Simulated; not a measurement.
# HfVS3: what a guessed cell relaxes into

The task: take a trial cell of HfVS3 to zero force and stress.

Method: DFT PBE, scalar-relativistic, plane waves, PAW.

### 1 The system as given

The structure is cubic, space group Pm-3m (No. 221). Conventional cell: a = 4.650 Å, b = 4.650 Å, c = 4.650 Å, α = 90.00°, β = 90.00°, γ = 90.00°. Hf (site symmetry m-3m) has 12 S at 3.29 Å as nearest neighbours. V (site symmetry m-3m) has 6 S at 2.33 Å as nearest neighbours. S (site symmetry 4/mmm) is surrounded by 2 V at 2.33 Å and 4 Hf at 3.29 Å.

Structure file:

```cif
data_structure
_symmetry_space_group_name_H-M 'P 1'
_symmetry_Int_Tables_number 1
_cell_length_a 4.6503
_cell_length_b 4.6503
_cell_length_c 4.6503
_cell_angle_alpha 90.000
_cell_angle_beta 90.000
_cell_angle_gamma 90.000
_cell_volume 100.57
loop_
_atom_site_label
_atom_site_type_symbol
_atom_site_fract_x
_atom_site_fract_y
_atom_site_fract_z
_atom_site_occupancy
Hf1 Hf 0.00000 0.00000 0.00000 1
V1 V 0.50000 0.50000 0.50000 1
S1 S 0.00000 0.50000 0.50000 1
S2 S 0.50000 0.00000 0.50000 1
S3 S 0.50000 0.50000 0.00000 1
```

The cell is invented: species swapped into a database cell of GdBRh3 (Pm-3m, No. 221), with Hf on the Gd sites, V on the B sites and S on the Rh sites. The dimensions are guesses.

### 2 A first look at the guess

Contents of input.yaml:

```yaml
crystal:
  lattice:
    - [4.65032523, 0.0, 0.0]
    - [0.0, 4.65032523, 0.0]
    - [0.0, 0.0, 4.65032523]
  atoms:
    - { symbol: Hf, position: [0.0, 0.0, 0.0] }
    - { symbol: V, position: [0.5, 0.5, 0.5], spin: 2.0 }
    - { symbol: S, position: [0.0, 0.5, 0.5] }
    - { symbol: S, position: [0.5, 0.0, 0.5] }
    - { symbol: S, position: [0.5, 0.5, 0.0] }
basis:
  ecutwfc: 420
kpoints:
  mp_grid: { grid: [4, 4, 4] }
hamiltonian:
  xc: pbe
scf:
  occupations: { method: gaussian, width: 0.1 }
  lower_state_search: "off"
output:
  forces: true
  stress: true
  eigenvalues: true
  populations: true
magnetization:
  spin_polarized: true
```

Run with:

```sh
$ dft run input.yaml --threads 1 --pin off --max-ram 2560MiB --backend cpu --events-out ev --progress --plain --runs-dir out
```

The program printed (excerpt; [...] marks lines left out):

```text
Warning: RAYON_NUM_THREADS=1 ignored (pool sized by the plan → 1); use --threads N
[...]
Pseudopotentials: kind: paw
Pseudopotential: Hf, paw, valence charge 26, recommended cutoff 420 eV (normal), Hf.paw
Pseudopotential: V, paw, valence charge 13, recommended cutoff 420 eV (normal), V.paw
Pseudopotential: S, paw, valence charge 6, recommended cutoff 420 eV (normal), S.paw
Functional definition: PBE
[...]
Crystal: 5 atoms, lattice volume = 100.566 Å³
Basis set: ecut = 420 eV, 1935 PW (Γ), exchange–correlation on 64×64×64 points (8 copies of the dense FFT grid, shifted against one another)
Bands: 36, of which v1, the nominal top of the filled ones, is band 29 counted from 1 (28 counted from 0)
Symmetry: 48 space group operations
Space group: Pm-3m (ITA 221), of the structure as read, at distance tolerance 4.7e-5 Å
Magnetic group: BNS 221.92 (UNI 1594), of the structure as read, at distance tolerance 4.7e-5 Å
k-points: 10 of 64
[...]
Starting moments: Σ|m| = 2 μB on 1 of 5 sites
[...]
SCF iter   1: F=—  HF=-21341.473707 eV  |F-HF|=—  |Δ(HF+E_count)|=         —  Δρ=3.14e-2 (↑2.92e-2 ↓3.14e-2)  dr2=4.81e0  dr2_m=1.08e-1  M=2.312 μB ∫|m|=2.389 μB  β_m=1.00  ethr=3.10e-3  ⟨swp⟩=5.2  Hψ=2408  notcnv=0
[...]
spin=Collinear: Kerker preconditioning applied to the charge; magnetization (m = ρ↑ − ρ↓) channel mixes plain (no charge-response kernel on spin).
[...]
SCF converged after 19 iterations
Magnetization: 2.5943 μB (29.7972 up, 27.2028 down)
Absolute magnetization: 2.9237 μB (∫|ρ↑−ρ↓|, with the PAW one-centre terms)
Spin contamination: 0.0580 ħ² per cell (⟨S²⟩ above its minimum at these occupations)
Per-site moments (μB) at R_I (Å): [(0.7014666226749667, 1.356414058253055), (1.4096267147987367, 0.9591295786875), (-0.047007237537486535, 0.9591295786875), (-0.04700723753748596, 0.9591295786875), (-0.04700723753748642, 0.9591295786875)]
Free energy (F): -21341.069464 eV
[...]
E sigma→0 (E₀):  -21341.058950 eV
Entropy (-TS):   -0.021029 eV (-4.206 meV/atom)
Fermi energy:    10.981514 eV
[...]
--- Forces (eV/Å), atoms counted from 1 ---
  atom   1  Hf    -0.00000000     0.00000000     0.00000000
  atom   2  V      0.00000000    -0.00000000    -0.00000000
  atom   3  S      0.00000000     0.00000000     0.00000000
  atom   4  S      0.00000000    -0.00000000     0.00000000
  atom   5  S      0.00000000    -0.00000000     0.00000000
[...]
--- Stress (GPa, compression-positive) ---
       -5.930446       0.000000       0.000000
       -0.000000      -5.930446      -0.000000
        0.000000      -0.000000      -5.930446
  P = ⅓ Tr σ = -5.9304 GPa (-59.304 kbar)
--- Band table (eV; the first three rows and the last of 20) ---
[...]
--- Löwdin populations: 5 sites ---
  site symbol       q [e]    m [muB]
     0     Hf     25.1309     1.0524
     1      V     12.3631     1.7625
     2      S      6.4169    -0.0909
     3      S      6.4169    -0.0909
     4      S      6.4169    -0.0909
  spilling = 0.004478 (of n_electrons = 57.000000)
```

Run time: 5.4 s. Hardware: 1 thread of Intel Xeon Platinum 8488C (Sapphire Rapids), shared host; peak memory 0.47 GiB.

Site by site:

```csv
atom,moment in the atom's sphere (μB),Löwdin electrons
Hf1,0.70,25.13
V2,1.41,12.36
S3,-0.05,6.42
S4,-0.05,6.42
S5,-0.05,6.42
```

The Löwdin counts miss 0.26 of the 57 electrons, which the atomic orbitals do not span, so they are no charges.

From the probe: pressure -5.9 GPa, largest force 0.00 eV/Å, gap on this mesh none (metal). A guess like this is first relaxed loosely on the coarse mesh.

### 3 Rough relaxation on the coarse mesh

Edit input.yaml of step 2 so:

```diff
@@ -27 +27,6 @@
   spin_polarized: true
+relax:
+  adjacent_minimum: "off"
+  f_tol: 0.04
+  max_steps: 70
+  cell: { stress_tol: 0.4 }
```

Run with:

```sh
$ dft run input.yaml --threads 1 --pin off --max-ram 2560MiB --backend cpu --events-out ev --progress --plain --runs-dir out
```

The program printed:

```text
Warning: RAYON_NUM_THREADS=1 ignored (pool sized by the plan → 1); use --threads N
Engine: dft, x86_64-unknown-linux-gnu
[... 5 set-up lines as earlier in the session ...]
  parameter kappa = 0.804
  parameter beta = 0.06672455060314922
  exchange = pbe_x(kappa = kappa, mu = beta*pi^2/3)
  correlation = pbe_c(beta = beta)
Crystal: 5 atoms, lattice volume = 100.566 Å³
Basis set: ecut = 420 eV, 1935 PW (Γ), exchange–correlation on 64×64×64 points (8 copies of the dense FFT grid, shifted against one another)
Bands: 36, of which v1, the nominal top of the filled ones, is band 29 counted from 1 (28 counted from 0)
[... 2 set-up lines as earlier in the session ...]
Magnetic group: BNS 221.92 (UNI 1594), of the structure as read, at distance tolerance 4.7e-5 Å
k-points: 10 of 64
Non-local potential: Hf, projectors of the file, l = 0: 3, l = 1: 2, l = 2: 2, l = 3: 3
Non-local potential: V, projectors of the file, l = 0: 3, l = 1: 2, l = 2: 3, l = 3: 1
Non-local potential: S, projectors of the file, l = 0: 2, l = 1: 2, l = 2: 2
PAW form: soft (Blöchl's): semilocal exchange-correlation on the pseudo side does not see the compensation charge
PAW one-centre angular grid: Hf, 590 points (default); XC on 64 Gauss nodes
PAW one-centre angular grid: V, 590 points (default); XC on 64 Gauss nodes
PAW one-centre angular grid: S, 110 points (default); XC on 64 Gauss nodes
Initial density: superposition of atomic densities (chi_scale 0.1, normalization cell, long waves kept (reshape's long-wave potential 0.01 eV rms))
Starting moments: Σ|m| = 2 μB on 1 of 5 sites
Initial wavefunctions: pseudopotential atomic-orbital guess
Functional: x = pbe(κ = 0.804, μ = 0.2195149727645171), c = pbe(β = 0.06672455060314922)
SCF iter   1: F=—  HF=-21341.473707 eV  |F-HF|=—  |Δ(HF+E_count)|=         —  Δρ=3.14e-2 (↑2.92e-2 ↓3.14e-2)  dr2=4.81e0  dr2_m=1.08e-1  M=2.312 μB ∫|m|=2.389 μB  β_m=1.00  ethr=3.10e-3  ⟨swp⟩=5.2  Hψ=2408  notcnv=0
preconditioner: auto → Kerker (q_TF=auto, 2.482 Å⁻¹)  [metal: Δε(μ)=0.047 eV  Ē_g=10.116 eV  σ=0.100 eV  W_gap=0.26  n_scr=26 (ndim 8)  ℏωp=23.7 eV  f_vac=0.000  D(μ)=5.62/eV (n_scr^D=56)]
spin=Collinear: Kerker preconditioning applied to the charge; magnetization (m = ρ↑ − ρ↓) channel mixes plain (no charge-response kernel on spin).
SCF iter   2: F=—  HF=-21341.266355 eV  |F-HF|=—  |Δ(HF+E_count)|=   2.07e-1  Δρ=3.45e-2 (↑3.45e-2 ↓1.34e-2)  dr2=1.98e0  dr2_m=2.20e-1  M=1.956 μB ∫|m|=2.153 μB  β_m=0.30  ethr=3.10e-3  ⟨swp⟩=2.7  Hψ=1331  notcnv=0  defer=28
SCF iter   3: F=—  HF=-21341.164973 eV  |F-HF|=—  |Δ(HF+E_count)|=   1.01e-1  Δρ=1.56e-2 (↑1.56e-2 ↓1.13e-2)  dr2=1.29e0  dr2_m=1.57e-2  M=2.434 μB ∫|m|=2.542 μB  β_m=1.00  ethr=3.10e-3  ⟨swp⟩=2.1  Hψ=946  notcnv=0  defer=25
SCF iter   4: F=—  HF=-21341.055391 eV  |F-HF|=—  |Δ(HF+E_count)|=   1.10e-1  Δρ=6.06e-3 (↑6.06e-3 ↓6.04e-3)  dr2=1.87e-1  dr2_m=8.95e-3  M=2.470 μB ∫|m|=2.629 μB  β_m=0.30  ethr=2.26e-3  ⟨swp⟩=1.7  Hψ=861  notcnv=0  defer=23
SCF iter   5: F=—  HF=-21341.041687 eV  |F-HF|=—  |Δ(HF+E_count)|=   1.37e-2  Δρ=4.03e-3 (↑4.03e-3 ↓3.98e-3)  dr2=2.70e-2  dr2_m=1.04e-2  M=2.453 μB ∫|m|=2.628 μB  β_m=0.30  ethr=3.27e-4  ⟨swp⟩=2.0  Hψ=1428  notcnv=0  defer=26
SCF iter   6: F=—  HF=-21341.047464 eV  |F-HF|=—  |Δ(HF+E_count)|=   5.78e-3  Δρ=3.45e-3 (↑3.45e-3 ↓3.14e-3)  dr2=4.33e-3  dr2_m=8.47e-3  M=2.487 μB ∫|m|=2.682 μB  β_m=0.30  ethr=4.73e-5  ⟨swp⟩=1.9  Hψ=813  notcnv=0  defer=26
SCF iter   7: F=—  HF=-21341.053449 eV  |F-HF|=—  |Δ(HF+E_count)|=   5.99e-3  Δρ=2.80e-3 (↑2.80e-3 ↓2.62e-3)  dr2=4.06e-3  dr2_m=6.31e-3  M=2.523 μB ∫|m|=2.737 μB  β_m=0.30  ethr=7.59e-6  ⟨swp⟩=2.0  Hψ=1177  notcnv=0  defer=26
SCF iter   8: F=—  HF=-21341.057788 eV  |F-HF|=—  |Δ(HF+E_count)|=   4.34e-3  Δρ=2.77e-3 (↑2.77e-3 ↓2.04e-3)  dr2=2.18e-3  dr2_m=5.26e-3  M=2.539 μB ∫|m|=2.764 μB  β_m=0.30  ethr=7.12e-6  ⟨swp⟩=2.0  Hψ=1221  notcnv=0  defer=26
SCF iter   9: F=—  HF=-21341.060969 eV  |F-HF|=—  |Δ(HF+E_count)|=   3.18e-3  Δρ=2.34e-3 (↑2.34e-3 ↓1.69e-3)  dr2=1.53e-3  dr2_m=3.69e-3  M=2.554 μB ∫|m|=2.791 μB  β_m=0.30  ethr=3.82e-6  ⟨swp⟩=2.0  Hψ=831  notcnv=0  defer=26
SCF iter  10: F=—  HF=-21341.063581 eV  |F-HF|=—  |Δ(HF+E_count)|=   2.61e-3  Δρ=1.77e-3 (↑8.46e-4 ↓1.77e-3)  dr2=5.08e-3  dr2_m=1.17e-3  M=2.567 μB ∫|m|=2.809 μB  β_m=1.00  ethr=2.68e-6  ⟨swp⟩=2.1  Hψ=1258  notcnv=0  defer=26
SCF iter  11: F=—  HF=-21341.067266 eV  |F-HF|=—  |Δ(HF+E_count)|=   3.69e-3  Δρ=1.64e-3 (↑1.64e-3 ↓7.98e-4)  dr2=1.83e-3  dr2_m=1.35e-3  M=2.586 μB ∫|m|=2.870 μB  β_m=0.30  ethr=2.68e-6  ⟨swp⟩=2.0  Hψ=1096  notcnv=0  defer=26
SCF iter  12: F=—  HF=-21341.067851 eV  |F-HF|=—  |Δ(HF+E_count)|=   5.85e-4  Δρ=1.29e-3 (↑1.29e-3 ↓6.52e-4)  dr2=1.05e-3  dr2_m=8.56e-4  M=2.588 μB ∫|m|=2.878 μB  β_m=0.30  ethr=2.68e-6  ⟨swp⟩=1.4  Hψ=742  notcnv=0  defer=25
Mixer restart at iter 12: flushing history
spin-set hold released at iteration 12 (site moments contracting): the magnetisation degrees of freedom join the quasi-Newton model from the next iteration; the mixer history was flushed
SCF iter  13: F=—  HF=-21341.068242 eV  |F-HF|=—  |Δ(HF+E_count)|=   3.91e-4  Δρ=6.44e-4 (↑5.87e-4 ↓6.44e-4)  dr2=8.41e-5  dr2_m=3.35e-4  M=2.590 μB ∫|m|=2.885 μB  β_m=0.44  ethr=1.84e-6  ⟨swp⟩=2.0  Hψ=788  notcnv=0  defer=25
SCF iter  14: F=—  HF=-21341.068740 eV  |F-HF|=—  |Δ(HF+E_count)|=   4.98e-4  Δρ=1.10e-3 (↑1.10e-3 ↓3.68e-4)  dr2=1.30e-3  dr2_m=4.73e-4  M=2.591 μB ∫|m|=2.894 μB  β_m=0.34  ethr=1.47e-7  ⟨swp⟩=2.1  Hψ=1285  notcnv=0  defer=25
SCF iter  15: F=—  HF=-21341.069090 eV  |F-HF|=—  |Δ(HF+E_count)|=   3.51e-4  Δρ=2.35e-4 (↑2.35e-4 ↓1.97e-4)  dr2=1.37e-5  dr2_m=4.17e-5  M=2.593 μB ∫|m|=2.909 μB  β_m=0.66  ethr=1.47e-7  ⟨swp⟩=2.1  Hψ=1284  notcnv=0  defer=25
SCF iter  16: F=—  HF=-21341.069463 eV  |F-HF|=—  |Δ(HF+E_count)|=   3.73e-4  Δρ=8.33e-5 (↑8.33e-5 ↓2.54e-5)  dr2=1.24e-5  dr2_m=2.42e-6  M=2.594 μB ∫|m|=2.919 μB  β_m=0.63  ethr=2.40e-8  ⟨swp⟩=2.4  Hψ=1284  notcnv=0  defer=25
SCF iter  17: F=—  HF=-21341.069464 eV  |F-HF|=—  |Δ(HF+E_count)|=   1.04e-6  Δρ=1.28e-5 (↑1.28e-5 ↓1.22e-5)  dr2=2.95e-7  dr2_m=6.31e-8  M=2.594 μB ∫|m|=2.920 μB  β_m=0.56  ethr=2.18e-8  ⟨swp⟩=2.0  Hψ=1113  notcnv=0  defer=25
iter 18 did not close the SCF: its close was put off for a magnetic moment that had not settled (scf_convergence_deferred on its scf_iter line)
SCF iter  18: F=-21341.069464 eV  HF=-21341.069464 eV  |F-HF|=5.37e-9  |Δ(HF+E_count)|=   6.41e-8  Δρ=6.39e-6 (↑6.39e-6 ↓4.96e-6)  dr2=6.51e-8  dr2_m=2.08e-8  M=2.594 μB ∫|m|=2.920 μB  β_m=0.75  ethr=1.75e-10  ⟨swp⟩=5.5  Hψ=3002  notcnv=0
iter 19 did not close the SCF: its close was put off until two iterations running show no level that it waits for move by more than its bar (scf_convergence_deferred on its scf_iter line)
SCF iter  19: F=-21341.069464 eV  HF=-21341.069464 eV  |F-HF|=9.53e-10  |Δ(HF+E_count)|=   4.97e-8  Δρ=1.18e-6 (↑1.18e-6 ↓1.03e-6)  dr2=5.57e-9  dr2_m=3.46e-10  M=2.594 μB ∫|m|=2.921 μB  β_m=0.88  ethr=1.14e-10  ⟨swp⟩=1.8  Hψ=2140  notcnv=0
SCF iter  20: F=-21341.069464 eV  HF=-21341.069464 eV  |F-HF|=1.46e-9  |Δ(HF+E_count)|=   1.64e-9  Δρ=7.84e-7 (↑7.84e-7 ↓4.78e-7)  dr2=1.87e-9  dr2_m=5.07e-11  M=2.594 μB ∫|m|=2.921 μB  ethr=9.77e-12  ⟨swp⟩=1.4  Hψ=1925  notcnv=0
SCF 1 converged in 20 iterations: F = -21341.069464 eV  dr2 = 1.87e-9
relax step   1: F+E_penalty+E_count = -21341.06946434 eV  Δ(F+E_penalty+E_count) = +0.000e0 eV  max|allowed force component| = 1.040e-28 eV/Å  Δτ_max = 0.0000 Å  P = -5.930 GPa  Ω = 100.566 Å³  (20 SCF iters, dr2 threshold 1.00e-7 eV, accepted)
[... 18 lines left out ...]
relax step   2: F+E_penalty+E_count = -21341.20956719 eV  Δ(F+E_penalty+E_count) = -1.401e-1 eV  max|allowed force component| = 2.950e-29 eV/Å  Δτ_max = 0.0000 Å  P = -1.168 GPa  Ω = 94.557 Å³  energy of the carried Pulay correction = +7.862e-4 eV  (9 SCF iters, dr2 threshold 5.00e-7 eV, accepted)
[... 12 lines left out ...]
relax step   3: F+E_penalty+E_count = -21341.21378657 eV  Δ(F+E_penalty+E_count) = -4.219e-3 eV  max|allowed force component| = 1.139e-29 eV/Å  Δτ_max = 0.0000 Å  P = +0.240 GPa  Ω = 93.192 Å³  energy of the carried Pulay correction = +9.716e-4 eV  (7 SCF iters, dr2 threshold 5.00e-7 eV, accepted)
[... 12 lines left out ...]
relax step   4: F+E_penalty+E_count = -21341.21274898 eV  Δ(F+E_penalty+E_count) = +1.038e-3 eV  max|allowed force component| = 3.510e-30 eV/Å  Δτ_max = 0.0000 Å  P = +0.243 GPa  Ω = 93.192 Å³  stress off target by 2.43e-1 GPa  SCF on the basis re-selected at this cell (its energy is not comparable with the rows above)  (7 SCF iters)
basis re-selected at this cell: Δ(F+E_penalty+E_count) = +1.038e-3 eV, ΔP = +0.003 GPa vs the last step (what re-selecting the basis moved, of the pressure what is left beyond the Pulay correction that the steps carried, after the strain that the cell walked since its last selection, with what the two solves' SCF thresholds leave and, on support functions, any second-order correction that the steps lacked; it is no measure of the basis error at this ecutwfc). This SCF's stress stands 2.43e-1 GPa from its target on what of the cell is left free (relax.cell.stress_tol is 4.00e-1 GPa) and its largest allowed force component is 3.51e-30 eV/Å (relax.f_tol is 4.00e-2 eV/Å): within both
SCF converged after 7 iterations
Magnetization: 2.4945 μB (29.7473 up, 27.2527 down)
Absolute magnetization: 2.7021 μB (∫|ρ↑−ρ↓|, with the PAW one-centre terms)
Spin contamination: 0.0414 ħ² per cell (⟨S²⟩ above its minimum at these occupations)
Per-site moments (μB) at R_I (Å): [(0.6828082937503055, 1.3224158773524861), (1.2453628033600073, 0.9350892344247005), (-0.02874300183954976, 0.9350892344247005), (-0.028743001839550034, 0.9350892344247005), (-0.02874300183955003, 0.9350892344247005)]
Free energy (F): -21341.212749 eV
Harris-Foulkes:  -21341.212749 eV  (|F-HF|=2.06e-9)
Internal energy: -21341.195321 eV  (E = F + TS)
E sigma→0 (E₀):  -21341.204035 eV
Entropy (-TS):   -0.017428 eV (-3.486 meV/atom)
Fermi energy:    12.246035 eV
--- Per-component energies (eV) ---
  E_band       = -345.602574
  E_kinetic    = 1076.377562
  E_local      = -7981.749905  (includes V_loc(G=0)·N_el)
  E_nonlocal   = -1205.019781
  E_hartree    = 3618.845160
  E_xc         = -719.517327
  E_vxc        = -691.115280  (∫ρ·V_xc dr)
  E_paw        = -9838.275705  (= ΣΔE_a)
  E_vpaw       = 1218.213555  (= ΣTr[D̂ρ^β])
  E_aug_tail   = 0.000277  (compensation charges beyond the density's cutoff)
  E_ewald      = -6291.855603
  E_smearing   = -0.017428  (= −TS)
  E_closure    = -0.000000  (closes the sum)
  Σ components = -21341.212749   (vs F -21341.212749, Δ=0.00e0)
--- Forces (eV/Å), atoms counted from 1 ---
  atom   1  Hf     0.00000000    -0.00000000    -0.00000000
  atom   2  V     -0.00000000    -0.00000000     0.00000000
  atom   3  S     -0.00000000    -0.00000000     0.00000000
  atom   4  S     -0.00000000    -0.00000000     0.00000000
  atom   5  S     -0.00000000     0.00000000     0.00000000
  max |Σ_I F_I| component: 6.77e-30 eV/Å
--- Stress (GPa, compression-positive) ---
        0.242516       0.000000      -0.000000
        0.000000       0.242516      -0.000000
       -0.000000      -0.000000       0.242516
  P = ⅓ Tr σ = 0.2425 GPa (2.425 kbar)
--- Band table (eV; the first three rows and the last of 20) ---
  k-point 0 ↑: bands = ["-52.9329", "-52.3674", "-26.8471", "-26.8471", "-26.8471", "-20.9342", "-20.9342", "-20.9342", "-2.8370", "-2.2553", "-2.2553", "-2.2553", "-2.2532", "-2.2532", "-2.2532", "-2.2527", "-0.5343", "-0.5343", "6.7050", "6.7050", "6.7050", "9.9487", "9.9487", "9.9487", "10.3924", "10.3924", "10.3924", "11.1009", "11.1009", "11.1009", "11.1472", "11.2443", "11.2443", "12.5685", "12.5685", "12.5685"]
[... 3 lines left out ...]
--- Relaxed structure (3 steps of the walk, 3 accepted, 1 SCFs on fresh bases) ---
  F+E_penalty+E_count = -21341.21274898 eV   max|allowed force component| = 3.510e-30 eV/Å   (the final SCF, on the basis selected at the relaxed cell)
  cell:  # Å, volume = 93.1917 Å³
    - [4.533765985089457, 1.925929944387236e-34, 6.419766481290786e-34]
    - [-6.419766481290785e-35, 4.533765985089457, 0.0]
    - [1.283953296258157e-34, 0.0, 4.533765985089457]
  atoms:
    - { symbol: Hf, position: [-3.7791143357395735e-35, 9.771340148928762e-36, 5.867118146804774e-36] }
    - { symbol: V, position: [0.5, 0.5, 0.5] }
    - { symbol: S, position: [6.212242743668317e-36, 0.5, 0.5] }
    - { symbol: S, position: [0.5, -1.5358044560764565e-35, 0.5] }
    - { symbol: S, position: [0.5, 0.5, -1.7256229843580685e-37] }
--- Löwdin populations: 5 sites ---
  site symbol       q [e]    m [muB]
     0     Hf     25.1766     1.0518
     1      V     12.4503     1.5803
     2      S      6.3647    -0.0650
     3      S      6.3647    -0.0650
     4      S      6.3647    -0.0650
  spilling = 0.004893 (of n_electrons = 57.000000)
```

Run time: 16 s. Hardware: 1 thread of Intel Xeon Platinum 8488C (Sapphire Rapids), shared host; peak memory 0.48 GiB.

The steps of the relaxation:

| step | energy from step 1 (eV/cell) | largest force component (eV/Å) | pressure (GPa) | volume (Å³) |
| --- | --- | --- | --- | --- |
| 1 | 0.0000 | 0.0000 | -5.93 | 100.57 |
| 2 | -0.1401 | 0.0000 | -1.17 | 94.56 |
| 3 | -0.1443 | 0.0000 | 0.24 | 93.19 |
| 4 | -0.1433 | 0.0000 | 0.24 | 93.19 |

Step 1 is the start. Step 4 repeats the geometry before it on a plane-wave basis chosen anew for that cell, so its energy need not be comparable with the rows above.

|  | before | after | change |
| --- | --- | --- | --- |
| a (Å) | 4.650 | 4.534 | -2.5 % |
| b (Å) | 4.650 | 4.534 | -2.5 % |
| c (Å) | 4.650 | 4.534 | -2.5 % |
| volume (Å³/atom) | 20.11 | 18.64 | -7.3 % |
| shortest distance (Å) | 2.325 | 2.267 | -2.5 % |
| space group (0.01 Å) | Pm-3m | Pm-3m | same |

The run keeps the 48 symmetry operations of the start, so it could not have lowered the symmetry.

Site by site:

```csv
atom,moment in the atom's sphere (μB),Löwdin electrons
Hf1,0.68,25.18
V2,1.25,12.45
S3,-0.03,6.36
S4,-0.03,6.36
S5,-0.03,6.36
```

The Löwdin counts miss 0.28 of the 57 electrons, which the atomic orbitals do not span, so they are no charges.

(Part 1 of 2 ends here.)
